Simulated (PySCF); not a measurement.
**GeHF (SMILES [F][GeH]) at MP2/pcseg-2**

Aim: the vertical singlet–triplet gap of GeHF at MP2/pcseg-2, from 2 runs. Input form: a Python script.

Program for the calculation: PySCF 2.14.0.

**1. The molecule**

GeHF: 3 atoms, total charge 0, spin state singlet. SMILES: `[F][GeH]`. The coordinates come from a PBE0-D4/def2-TZVP relaxation.

Bond lengths: F1–Ge2 1.757 Å, Ge2–H3 1.609 Å. Angles: F1–Ge2–H3 94.2°.

**2. A single-point energy at MP2/pcseg-2**

Input file calc.py:

```python
# [F][GeH]
from pyscf import gto, mp

mol = gto.M(
    atom='''
F      1.270085     1.913537     0.887604
Ge    -1.243251     0.368875    -0.634192
H     -0.047621    -2.405054    -0.278546
''',
    verbose=3,
    spin=0,
    basis='pcseg-2',
    max_memory=1860,
    unit='bohr',
)

calc0 = mol.RHF()
calc0.conv_tol = 1e-10
calc0.kernel()
if not calc0.converged:
    calc0 = calc0.newton().run(calc0.mo_coeff, calc0.mo_occ)

pt = mp.MP2(calc0, frozen=10).run()
etot = pt.e_tot
print(f'total energy: {etot:.8f} hartree')
```

Run with:

```console
$ OMP_NUM_THREADS=1 python calc.py
```

The log of the run:

```text
converged SCF energy = -2175.44419650653
E(RMP2) = -2175.85599623665  E_corr = -0.411799730120458
E(SCS-RMP2) = -2175.8454378598  E_corr = -0.40124135326868
total energy: -2175.85599624 hartree
```

Run time: 2.6 s. Hardware: 1 thread of Intel Xeon Platinum 8488C (Sapphire Rapids), shared host; peak memory 0.19 GiB.

**3. The triplet, same level**

Input file run.py:

```python
from pyscf import gto, mp

system = gto.M(
    atom='''
F      1.270085     1.913537     0.887604
Ge    -1.243251     0.368875    -0.634192
H     -0.047621    -2.405054    -0.278546
''',
    verbose=4,
    max_memory=1860,
    spin=2,
    basis='pcseg-2',
    unit='bohr',
)

hf = system.UHF()
hf.conv_tol = 1e-10
hf.kernel()
if not hf.converged:
    hf = hf.newton().run(hf.mo_coeff, hf.mo_occ)

pt = mp.MP2(hf, frozen=10).run()
etot = pt.e_tot
print(f'total energy: {etot:.8f} hartree')
```

Run with:

```console
$ OMP_NUM_THREADS=1 python run.py
```

The log of the run:

```text
PySCF version 2.14.0

[INPUT] num. atoms = 3
[INPUT] num. electrons = 42
[INPUT] charge = 0
[INPUT] spin (= nelec alpha-beta = 2S) = 2
[INPUT] symmetry False subgroup None
[INPUT] Mole.unit = bohr
[INPUT] Symbol           X                Y                Z      unit          X                Y                Z       unit  Magmom
[INPUT]  1 F      0.672100037931   1.012600172652   0.469699809121 AA    1.270085000000   1.913537000000   0.887604000000 Bohr   0.0
[INPUT]  2 Ge    -0.657900096654   0.195200243678  -0.335599953748 AA   -1.243251000000   0.368875000000  -0.634192000000 Bohr   0.0
[INPUT]  3 H     -0.025199947961  -1.272699767832  -0.147400195393 AA   -0.047621000000  -2.405054000000  -0.278546000000 Bohr   0.0

nuclear repulsion = 99.2126421525035
number of shells = 11
number of NR pGTOs = 179
number of NR cGTOs = 87
basis = pcseg-2
ecp = {}

******** <class 'pyscf.scf.uhf.UHF'> ********
method = UHF
initial guess = minao
damping factor = 0
level_shift factor = 0
DIIS = <class 'pyscf.scf.diis.CDIIS'>
diis_start_cycle = 1
diis_space = 8
diis_damp = 0
SCF conv_tol = 1e-10
SCF conv_tol_grad = None
SCF max_cycles = 50
direct_scf = True
direct_scf_tol = 1e-13
number electrons alpha = 22  beta = 20
Set gradient conv threshold to 1e-05
init E= -2174.49613562063
[... the frontier-level lines of each cycle are left out ...]


cycle= 1 E= -2175.30324973717  delta_E= -0.807  |g|= 0.41  |ddm|=  1.1
cycle= 2 E= -2175.35823358718  delta_E= -0.055  |g|= 0.311  |ddm|= 0.49
cycle= 3 E= -2175.38741320824  delta_E= -0.0292  |g|= 0.0426  |ddm|= 0.143
cycle= 4 E= -2175.39040952541  delta_E= -0.003  |g|= 0.0195  |ddm|= 0.0996
cycle= 5 E= -2175.39115138434  delta_E= -0.000742  |g|= 0.00935  |ddm|= 0.0462
cycle= 6 E= -2175.39142844748  delta_E= -0.000277  |g|= 0.00526  |ddm|= 0.0283
cycle= 7 E= -2175.39154741141  delta_E= -0.000119  |g|= 0.00305  |ddm|= 0.0202
cycle= 8 E= -2175.3915960433  delta_E= -4.86e-05  |g|= 0.00136  |ddm|= 0.0168
cycle= 9 E= -2175.39160540431  delta_E= -9.36e-06  |g|= 0.000395  |ddm|= 0.00891
cycle= 10 E= -2175.39160598875  delta_E= -5.84e-07  |g|= 0.000116  |ddm|= 0.00222
cycle= 11 E= -2175.39160601885  delta_E= -3.01e-08  |g|= 4.2e-05  |ddm|= 0.000428
cycle= 12 E= -2175.39160602228  delta_E= -3.43e-09  |g|= 1.43e-05  |ddm|= 0.000104
cycle= 13 E= -2175.39160602269  delta_E= -4.11e-10  |g|= 5.95e-06  |ddm|= 3.04e-05
cycle= 14 E= -2175.39160602277  delta_E= -8.05e-11  |g|= 2.54e-06  |ddm|= 1.27e-05
Extra cycle  E= -2175.39160602277  delta_E= 3.18e-12  |g|= 1.66e-06  |ddm|= 3e-06
converged SCF energy = -2175.39160602277  <S^2> = 2.0152306  2S+1 = 3.0101366

******** <class 'pyscf.mp.ump2.UMP2'> ********
nocc = (np.int64(12), np.int64(10)), nmo = (77, 77)
frozen orbitals 10
E(UMP2) = -2175.78333030336  E_corr = -0.391724280594429
E(SCS-UMP2) = -2175.76712609423  E_corr = -0.375520071459193
E_corr(same-spin) = -0.109095075293218
E_corr(oppo-spin) = -0.282629205301211
total energy: -2175.78333030 hartree
```

Wall time 4.5 s (1 thread of Intel Xeon Platinum 8488C (Sapphire Rapids), shared host); peak memory 0.2 GiB.

**4. Summary of results**

At MP2/pcseg-2, 10 core orbitals frozen:

| quantity | value |
| --- | --- |
| singlet: total energy | -2175.85600 Eh |
| singlet: dipole moment (Hartree–Fock density) | 2.20 D |
| singlet: HOMO energy (Hartree–Fock orbitals) | -9.82 eV |
| singlet: LUMO energy (Hartree–Fock orbitals) | 0.10 eV |
| singlet: HOMO–LUMO gap (Hartree–Fock orbitals) | 9.92 eV |
| singlet: correlation energy (10 core orbitals frozen) | -411.8 mEh |
| triplet: total energy | -2175.78333 Eh |
| triplet: dipole moment (Hartree–Fock density) | 2.62 D |
| triplet: HOMO energy (Hartree–Fock orbitals) (highest over α and β) | -8.27 eV |
| triplet: LUMO energy (Hartree–Fock orbitals) (lowest over α and β) | -0.91 eV |
| triplet: correlation energy (10 core orbitals frozen) | -391.7 mEh |
| triplet: ⟨S²⟩ of the reference determinant | 2.015 |
| vertical energy of the triplet above the singlet | 1.977 eV |

**Reading.** At this shape the triplet lies 1.98 eV (46 kcal/mol) above the singlet.
